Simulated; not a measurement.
# Filling a jellium sphere with rs = 2.61 bohr: electrons 1 to 9

Which level does each new electron take in a jellium sphere with rs = 2.61 bohr, and at which counts is the cluster hardest to charge further? Each count tries a few candidate levels and keeps the lowest. The background charge grows with the count, so each cluster is neutral; its cation and anion are computed too.

Program: a radial solver, version 2. Model: non-relativistic spin-polarised Kohn-Sham, LDA (Slater exchange, Perdew-Wang correlation), spherically averaged shells. All values are calculated.

## (1) The system

| Item | Value |
| --- | --- |
| well | a jellium sphere with rs = 2.61 bohr |
| functional | LDA (Slater exchange, Perdew-Wang correlation) |
| levels | named by radial order: 1s, 1p, 1d, 2s, 1f and so on |
| units | hartree and bohr; summary energies in eV |
| configuration carried in | none |

## (2) 1 electrons

Trying: add 1s up. The run's settings:

```ini
kind = jellium
xc = PW
rs = 2.61  # bohr
electrons = 1
background = 1  # e
configuration = 1s(up 1, down 0)
```

Started as:

```sh
> python run_model.py task.json out
```

task.json names the series; the program runs every candidate in turn, and a move starts from the lowest state found so far. In the records, mag is the spin moment and err the last SCF error.

Results of the run (chosen fields of its result record, rounded):

```text
{
  "status": "converged",
  "energy_total [hartree]": -0.019312041,
  "energy_kinetic [hartree]": 0.1101083,
  "energy_external [hartree]": -0.3660231,
  "energy_hartree [hartree]": 0.1544017,
  "energy_xc [hartree]": -0.147684,
  "energy_background [hartree]": 0.2298851,
  "orbitals [level, occupation, hartree, mean radius in bohr]": [
    ["1s up", 1, -0.141396, 2.96047]
  ],
  "r2_mean [bohr^2]": 10.88283,
  "mag [bohr magneton]": 1,
  "err": 2.5e-10,
  "spill_out [electrons]": 0.5371027
}
```

Kept: 1s(up 1, down 0).

## (3) N = 2

Trying: add 1s down. The run's settings:

```ini
kind = jellium
xc = PW
rs = 2.61  # bohr
electrons = 2
background = 2  # e
configuration = 1s2
```

Results of the run (chosen fields of its result record, rounded):

```text
{
  "status": "converged",
  "energy_total [hartree]": -0.0938374859,
  "energy_kinetic [hartree]": 0.2049021,
  "energy_external [hartree]": -1.304583,
  "energy_hartree [hartree]": 0.5954466,
  "energy_xc [hartree]": -0.3194424,
  "energy_background [hartree]": 0.7298396,
  "orbitals [level, occupation, hartree, mean radius in bohr]": [
    ["1s up", 1, -0.1621, 3.05235],
    ["1s down", 1, -0.1621, 3.05235]
  ],
  "r2_mean [bohr^2]": 11.32861,
  "mag [bohr magneton]": 0,
  "err": 2.4e-10,
  "spill_out [electrons]": 0.7595189,
  "alpha [bohr^3]": 75.57447
}
```

Trying: add 1p up. Changed: configuration = 1s(up 1, down 0) 1p(up 1, down 0).

Result:

```text
{
  "status": "converged",
  "energy_total [hartree]": 0.0154766268,
  "energy_kinetic [hartree]": 0.262739,
  "energy_external [hartree]": -1.175292,
  "energy_hartree [hartree]": 0.4981643,
  "energy_xc [hartree]": -0.2999743,
  "energy_background [hartree]": 0.7298396,
  "orbitals [level, occupation, hartree, mean radius in bohr]": [
    ["1s up", 1, -0.232857, 2.78773],
    ["1p up", 1, -0.078024, 4.58262]
  ],
  "r2_mean [bohr^2]": 17.04768,
  "mag [bohr magneton]": 2,
  "err": 1.6e-09,
  "spill_out [electrons]": 1.035914
}
```

The cation, at the same background. Changed: electrons = 1, configuration = 1s(up 0, down 1).

Result:

```text
{
  "status": "converged",
  "energy_total [hartree]": 0.171856552,
  "energy_kinetic [hartree]": 0.1499042,
  "energy_external [hartree]": -0.7167655,
  "energy_hartree [hartree]": 0.1797307,
  "energy_xc [hartree]": -0.1708524,
  "energy_background [hartree]": 0.7298396,
  "orbitals [level, occupation, hartree, mean radius in bohr]": [
    ["1s down", 1, -0.432263, 2.51745]
  ],
  "r2_mean [bohr^2]": 7.599226,
  "mag [bohr magneton]": -1,
  "err": 1.1e-10,
  "spill_out [electrons]": 0.2244521
}
```

The anion, at the same background (1s2 1p(up 1, down 0)): an occupied level came out unbound, so its energy isn't used.

| candidate | configuration | above the lowest (eV) |
| --- | --- | --- |
| add 1s down | 1s2 | lowest |
| add 1p up | 1s(up 1, down 0) 1p(up 1, down 0) | 2.97 |

Kept: 1s2.

From the same record, its empty bound levels (hartree) and its density (bohr, e/bohr³):

```text
empty: [["1p up", -0.034697], ["2s up", -0.0033046], ["1p down", -0.034697], ["2s down", -0.0033046]]
r: [0.1346, 0.4729, 0.8112, 1.15, 1.488, 1.826, 2.164, 2.503, 2.841, 3.179, 3.518, 3.856, 4.194, 4.533, 4.871, 5.209, 5.548, 5.886, 6.224, 6.562]
n: [0.0201, 0.01952, 0.01834, 0.01665, 0.0146, 0.01233, 0.01002, 0.007836, 0.005903, 0.004296, 0.003034, 0.002099, 0.001429, 0.0009604, 0.00064, 0.0004233, 0.000278, 0.0001819, 0.0001186, 7.706e-05]
```

## (4) N = 3

Trying: add 1p up. The run's settings:

```ini
kind = jellium
xc = PW
rs = 2.61  # bohr
electrons = 3
background = 3  # e
configuration = 1s2 1p(up 1, down 0)
```

Results of the run (chosen fields of its result record, rounded):

```text
{
  "status": "converged",
  "energy_total [hartree]": -0.090238468,
  "energy_kinetic [hartree]": 0.3453627,
  "energy_external [hartree]": -2.548233,
  "energy_hartree [hartree]": 1.156268,
  "energy_xc [hartree]": -0.4781766,
  "energy_background [hartree]": 1.434541,
  "orbitals [level, occupation, hartree, mean radius in bohr]": [
    ["1s up", 1, -0.22067, 3.04842],
    ["1p up", 1, -0.0872525, 4.56742],
    ["1s down", 1, -0.204955, 3.02414]
  ],
  "r2_mean [bohr^2]": 15.41124,
  "mag [bohr magneton]": 1,
  "err": 9.8e-10,
  "spill_out [electrons]": 1.155728
}
```

Trying: add 2s up. Changed: configuration = 1s2 2s(up 1, down 0).

Result:

```text
{
  "status": "converged",
  "energy_total [hartree]": -0.0255138838,
  "energy_kinetic [hartree]": 0.3018076,
  "energy_external [hartree]": -2.32844,
  "energy_hartree [hartree]": 0.986281,
  "energy_xc [hartree]": -0.4197025,
  "energy_background [hartree]": 1.434541,
  "orbitals [level, occupation, hartree, mean radius in bohr]": [
    ["1s up", 1, -0.273552, 2.89686],
    ["2s up", 1, -0.0593334, 7.76161],
    ["1s down", 1, -0.267664, 2.90716]
  ],
  "r2_mean [bohr^2]": 29.87461,
  "mag [bohr magneton]": 1,
  "err": 2.6e-10,
  "spill_out [electrons]": 1.355727
}
```

The cation, at the same background. Changed: electrons = 2, configuration = 1s2.

Result:

```text
{
  "status": "converged",
  "energy_total [hartree]": 0.0761164975,
  "energy_kinetic [hartree]": 0.2433303,
  "energy_external [hartree]": -1.902054,
  "energy_hartree [hartree]": 0.6440526,
  "energy_xc [hartree]": -0.3437529,
  "energy_background [hartree]": 1.434541,
  "orbitals [level, occupation, hartree, mean radius in bohr]": [
    ["1s up", 1, -0.408871, 2.80234],
    ["1s down", 1, -0.408871, 2.80234]
  ],
  "r2_mean [bohr^2]": 9.306137,
  "mag [bohr magneton]": 0,
  "err": 3.5e-11,
  "spill_out [electrons]": 0.3969297
}
```

The anion, at the same background (1s2 1p(up 2, down 0)): an occupied level came out unbound, so its energy isn't used.

| candidate | configuration | above the lowest (eV) |
| --- | --- | --- |
| add 1p up | 1s2 1p(up 1, down 0) | lowest |
| add 2s up | 1s2 2s(up 1, down 0) | 1.76 |

Lowest: 1s2 1p(up 1, down 0).

## (5) 4 electrons

Trying: add 1p up. The run's settings:

```ini
kind = jellium
xc = PW
rs = 2.61  # bohr
electrons = 4
background = 4  # e
configuration = 1s2 1p(up 2, down 0)
```

Results of the run (chosen fields of its result record, rounded):

```text
{
  "status": "converged",
  "energy_total [hartree]": -0.121236866,
  "energy_kinetic [hartree]": 0.497355,
  "energy_external [hartree]": -4.201542,
  "energy_hartree [hartree]": 1.936071,
  "energy_xc [hartree]": -0.6702166,
  "energy_background [hartree]": 2.317096,
  "orbitals [level, occupation, hartree, mean radius in bohr]": [
    ["1s up", 1, -0.248751, 3.12419],
    ["1p up", 2, -0.119224, 4.35696],
    ["1s down", 1, -0.218856, 3.10584]
  ],
  "r2_mean [bohr^2]": 16.55352,
  "mag [bohr magneton]": 2,
  "err": 1.8e-09,
  "spill_out [electrons]": 1.411198
}
```

Trying: add 1p down. Changed: configuration = 1s2 1p(up 1, down 1).

Result:

```text
{
  "status": "converged",
  "energy_total [hartree]": -0.106571474,
  "energy_kinetic [hartree]": 0.4898965,
  "energy_external [hartree]": -4.185534,
  "energy_hartree [hartree]": 1.922821,
  "energy_xc [hartree]": -0.6508517,
  "energy_background [hartree]": 2.317096,
  "orbitals [level, occupation, hartree, mean radius in bohr]": [
    ["1s up", 1, -0.239087, 3.11074],
    ["1p up", 1, -0.109105, 4.42239],
    ["1s down", 1, -0.239087, 3.11074],
    ["1p down", 1, -0.109105, 4.42239]
  ],
  "r2_mean [bohr^2]": 16.91119,
  "mag [bohr magneton]": 0,
  "err": 1.6e-09,
  "spill_out [electrons]": 1.433998
}
```

Trying: add 2s up. Changed: configuration = 1s2 1p(up 1, down 0) 2s(up 1, down 0).

Result:

```text
{
  "status": "converged",
  "energy_total [hartree]": -0.0312491293,
  "energy_kinetic [hartree]": 0.4664925,
  "energy_external [hartree]": -3.949755,
  "energy_hartree [hartree]": 1.737176,
  "energy_xc [hartree]": -0.6022582,
  "energy_background [hartree]": 2.317096,
  "orbitals [level, occupation, hartree, mean radius in bohr]": [
    ["1s up", 1, -0.29738, 3.01166],
    ["1p up", 1, -0.158257, 4.22785],
    ["2s up", 1, -0.0649761, 7.10982],
    ["1s down", 1, -0.273286, 3.0229]
  ],
  "r2_mean [bohr^2]": 25.31198,
  "mag [bohr magneton]": 2,
  "err": 7.6e-11,
  "spill_out [electrons]": 1.691907
}
```

Trying: move 1p up to 1p down: the same state as a run above.

The cation, at the same background. Changed: electrons = 3, configuration = 1s2 1p(up 1, down 0).

Result:

```text
{
  "status": "converged",
  "energy_total [hartree]": 0.0818105916,
  "energy_kinetic [hartree]": 0.4062113,
  "energy_external [hartree]": -3.370787,
  "energy_hartree [hartree]": 1.242201,
  "energy_xc [hartree]": -0.5129109,
  "energy_background [hartree]": 2.317096,
  "orbitals [level, occupation, hartree, mean radius in bohr]": [
    ["1s up", 1, -0.438463, 2.93505],
    ["1p up", 1, -0.290474, 3.9431],
    ["1s down", 1, -0.419153, 2.91859]
  ],
  "r2_mean [bohr^2]": 12.53701,
  "mag [bohr magneton]": 1,
  "err": 1.1e-10,
  "spill_out [electrons]": 0.7134861
}
```

The anion, at the same background (1s2 1p(up 3, down 0)): an occupied level came out unbound, so its energy isn't used.

| candidate | configuration | above the lowest (eV) |
| --- | --- | --- |
| add 1p up | 1s2 1p(up 2, down 0) | lowest |
| add 1p down | 1s2 1p(up 1, down 1) | 0.399 |
| add 2s up | 1s2 1p(up 1, down 0) 2s(up 1, down 0) | 2.45 |
| move 1p up to 1p down | 1s2 1p(up 1, down 1) | 0.399 |

Lowest: 1s2 1p(up 2, down 0).

From the same record, its empty bound levels (hartree) and its density (bohr, e/bohr³):

```text
empty: [["1d up", -0.0094805], ["2s up", -0.030636], ["1p down", -0.08954], ["2s down", -0.020661]]
r: [0.1627, 0.5717, 0.9806, 1.39, 1.799, 2.207, 2.616, 3.025, 3.434, 3.843, 4.252, 4.661, 5.07, 5.479, 5.888, 6.297, 6.706, 7.115, 7.524, 7.933]
n: [0.01637, 0.01624, 0.01591, 0.01531, 0.01435, 0.01299, 0.01126, 0.009281, 0.007253, 0.005373, 0.003795, 0.002587, 0.001722, 0.001126, 0.000728, 0.0004664, 0.0002968, 0.0001879, 0.0001185, 7.459e-05]
```

## (6) 5 electrons

Trying: add 1p up. The run's settings:

```ini
kind = jellium
xc = PW
rs = 2.61  # bohr
electrons = 5
background = 5  # e
configuration = 1s2 1p(up 3, down 0)
```

Results of the run (chosen fields of its result record, rounded):

```text
{
  "status": "converged",
  "energy_total [hartree]": -0.182416843,
  "energy_kinetic [hartree]": 0.6407349,
  "energy_external [hartree]": -6.207596,
  "energy_hartree [hartree]": 2.900871,
  "energy_xc [hartree]": -0.8773671,
  "energy_background [hartree]": 3.36094,
  "orbitals [level, occupation, hartree, mean radius in bohr]": [
    ["1s up", 1, -0.263976, 3.22627],
    ["1p up", 3, -0.141348, 4.32337],
    ["1s down", 1, -0.222858, 3.21948]
  ],
  "r2_mean [bohr^2]": 17.52213,
  "mag [bohr magneton]": 3,
  "err": 1.9e-09,
  "spill_out [electrons]": 1.588399
}
```

Trying: add 1p down. Changed: configuration = 1s2 1p(up 2, down 1).

Result:

```text
{
  "status": "converged",
  "energy_total [hartree]": -0.156059526,
  "energy_kinetic [hartree]": 0.6299017,
  "energy_external [hartree]": -6.182116,
  "energy_hartree [hartree]": 2.879393,
  "energy_xc [hartree]": -0.8441778,
  "energy_background [hartree]": 3.36094,
  "orbitals [level, occupation, hartree, mean radius in bohr]": [
    ["1s up", 1, -0.257576, 3.2142],
    ["1p up", 2, -0.134376, 4.35863],
    ["1s down", 1, -0.244079, 3.21448],
    ["1p down", 1, -0.121411, 4.43185]
  ],
  "r2_mean [bohr^2]": 17.89398,
  "mag [bohr magneton]": 1,
  "err": 6.8e-10,
  "spill_out [electrons]": 1.62501
}
```

Trying: add 2s up. Changed: configuration = 1s2 1p(up 2, down 0) 2s(up 1, down 0).

Result:

```text
{
  "status": "converged",
  "energy_total [hartree]": -0.0771436756,
  "energy_kinetic [hartree]": 0.6237308,
  "energy_external [hartree]": -5.941055,
  "energy_hartree [hartree]": 2.685077,
  "energy_xc [hartree]": -0.8058363,
  "energy_background [hartree]": 3.36094,
  "orbitals [level, occupation, hartree, mean radius in bohr]": [
    ["1s up", 1, -0.306746, 3.13732],
    ["1p up", 2, -0.177214, 4.22239],
    ["2s up", 1, -0.0689195, 6.75139],
    ["1s down", 1, -0.268832, 3.16273]
  ],
  "r2_mean [bohr^2]": 23.54102,
  "mag [bohr magneton]": 3,
  "err": 2.4e-10,
  "spill_out [electrons]": 1.909125
}
```

The cation, at the same background. Changed: electrons = 4, configuration = 1s2 1p(up 2, down 0).

Result:

```text
{
  "status": "converged",
  "energy_total [hartree]": 0.0432696362,
  "energy_kinetic [hartree]": 0.5614376,
  "energy_external [hartree]": -5.211658,
  "energy_hartree [hartree]": 2.03968,
  "energy_xc [hartree]": -0.7071299,
  "energy_background [hartree]": 3.36094,
  "orbitals [level, occupation, hartree, mean radius in bohr]": [
    ["1s up", 1, -0.450064, 3.06234],
    ["1p up", 2, -0.313266, 3.99895],
    ["1s down", 1, -0.416612, 3.04739]
  ],
  "r2_mean [bohr^2]": 14.37125,
  "mag [bohr magneton]": 2,
  "err": 1.5e-10,
  "spill_out [electrons]": 0.9264321
}
```

The anion, at the same background (1s2 1p(up 3, down 1)): an occupied level came out unbound, so its energy isn't used.

| candidate | configuration | above the lowest (eV) |
| --- | --- | --- |
| add 1p up | 1s2 1p(up 3, down 0) | lowest |
| add 1p down | 1s2 1p(up 2, down 1) | 0.717 |
| add 2s up | 1s2 1p(up 2, down 0) 2s(up 1, down 0) | 2.86 |

Kept: 1s2 1p(up 3, down 0).

## (7) 6 electrons

Trying: add 1p down. The run's settings:

```ini
kind = jellium
xc = PW
rs = 2.61  # bohr
electrons = 6
background = 6  # e
configuration = 1s2 1p(up 3, down 1)
```

Results of the run (chosen fields of its result record, rounded):

```text
{
  "status": "converged",
  "energy_total [hartree]": -0.231157321,
  "energy_kinetic [hartree]": 0.7592555,
  "energy_external [hartree]": -8.49985,
  "energy_hartree [hartree]": 4.004305,
  "energy_xc [hartree]": -1.04925,
  "energy_background [hartree]": 4.554382,
  "orbitals [level, occupation, hartree, mean radius in bohr]": [
    ["1s up", 1, -0.268368, 3.32469],
    ["1p up", 3, -0.152467, 4.37691],
    ["1s down", 1, -0.243718, 3.33172],
    ["1p down", 1, -0.128979, 4.49941]
  ],
  "r2_mean [bohr^2]": 18.84901,
  "mag [bohr magneton]": 2,
  "err": 1.2e-10,
  "spill_out [electrons]": 1.77052
}
```

Trying: add 2s up. Changed: configuration = 1s2 1p(up 3, down 0) 2s(up 1, down 0).

Result:

```text
{
  "status": "converged",
  "energy_total [hartree]": -0.152213783,
  "energy_kinetic [hartree]": 0.7669972,
  "energy_external [hartree]": -8.26045,
  "energy_hartree [hartree]": 3.8075,
  "energy_xc [hartree]": -1.020644,
  "energy_background [hartree]": 4.554382,
  "orbitals [level, occupation, hartree, mean radius in bohr]": [
    ["1s up", 1, -0.309774, 3.26596],
    ["1p up", 3, -0.189539, 4.27662],
    ["2s up", 1, -0.072362, 6.50639],
    ["1s down", 1, -0.261375, 3.30982]
  ],
  "r2_mean [bohr^2]": 22.92159,
  "mag [bohr magneton]": 4,
  "err": 2.9e-10,
  "spill_out [electrons]": 2.064733
}
```

Trying: add 1d up. Changed: configuration = 1s2 1p(up 3, down 0) 1d(up 1, down 0).

Result:

```text
{
  "status": "converged",
  "energy_total [hartree]": -0.148740789,
  "energy_kinetic [hartree]": 0.8249914,
  "energy_external [hartree]": -8.368324,
  "energy_hartree [hartree]": 3.891751,
  "energy_xc [hartree]": -1.051542,
  "energy_background [hartree]": 4.554382,
  "orbitals [level, occupation, hartree, mean radius in bohr]": [
    ["1s up", 1, -0.296527, 3.27339],
    ["1p up", 3, -0.176831, 4.28515],
    ["1d up", 1, -0.0566506, 5.72639],
    ["1s down", 1, -0.250661, 3.23723]
  ],
  "r2_mean [bohr^2]": 20.54513,
  "mag [bohr magneton]": 4,
  "err": 1.2e-09,
  "spill_out [electrons]": 1.933461
}
```

Trying: move 1p up to 1p down. Changed: configuration = 1s2 1p(up 2, down 2).

Result:

```text
{
  "status": "converged",
  "energy_total [hartree]": -0.219493915,
  "energy_kinetic [hartree]": 0.7552313,
  "energy_external [hartree]": -8.489984,
  "energy_hartree [hartree]": 3.995872,
  "energy_xc [hartree]": -1.034996,
  "energy_background [hartree]": 4.554382,
  "orbitals [level, occupation, hartree, mean radius in bohr]": [
    ["1s up", 1, -0.258645, 3.32388],
    ["1p up", 2, -0.142963, 4.42321],
    ["1s down", 1, -0.258645, 3.32388],
    ["1p down", 2, -0.142963, 4.42321]
  ],
  "r2_mean [bohr^2]": 18.95007,
  "mag [bohr magneton]": 0,
  "err": 4.9e-11,
  "spill_out [electrons]": 1.784681
}
```

The cation, at the same background. Changed: electrons = 5, configuration = 1s2 1p(up 3, down 0).

Result:

```text
{
  "status": "converged",
  "energy_total [hartree]": -0.0259964064,
  "energy_kinetic [hartree]": 0.7030982,
  "energy_external [hartree]": -7.384822,
  "energy_hartree [hartree]": 3.015871,
  "energy_xc [hartree]": -0.914525,
  "energy_background [hartree]": 4.554382,
  "orbitals [level, occupation, hartree, mean radius in bohr]": [
    ["1s up", 1, -0.453706, 3.18884],
    ["1p up", 3, -0.327078, 4.08273],
    ["1s down", 1, -0.409546, 3.18098]
  ],
  "r2_mean [bohr^2]": 15.81655,
  "mag [bohr magneton]": 3,
  "err": 1.3e-09,
  "spill_out [electrons]": 1.087387
}
```

The anion, at the same background (1s2 1p(up 3, down 2)): an occupied level came out unbound, so its energy isn't used.

| candidate | configuration | above the lowest (eV) |
| --- | --- | --- |
| add 1p down | 1s2 1p(up 3, down 1) | lowest |
| add 2s up | 1s2 1p(up 3, down 0) 2s(up 1, down 0) | 2.15 |
| add 1d up | 1s2 1p(up 3, down 0) 1d(up 1, down 0) | 2.24 |
| move 1p up to 1p down | 1s2 1p(up 2, down 2) | 0.317 |

Kept: 1s2 1p(up 3, down 1).

From the same record, its empty bound levels (hartree) and its density (bohr, e/bohr³):

```text
empty: [["1d up", -0.037841], ["2s up", -0.04339], ["1d down", -0.02228], ["2s down", -0.034573]]
r: [0.1737, 0.61, 1.046, 1.483, 1.919, 2.356, 2.792, 3.228, 3.665, 4.101, 4.537, 4.974, 5.41, 5.847, 6.283, 6.719, 7.156, 7.592, 8.029, 8.465]
n: [0.01243, 0.01279, 0.01342, 0.01407, 0.01444, 0.01426, 0.01336, 0.01178, 0.009693, 0.007441, 0.005337, 0.003609, 0.002342, 0.001474, 0.0009101, 0.0005534, 0.0003323, 0.0001981, 0.0001172, 6.911e-05]
```

(Part 1 of 2 ends here.)
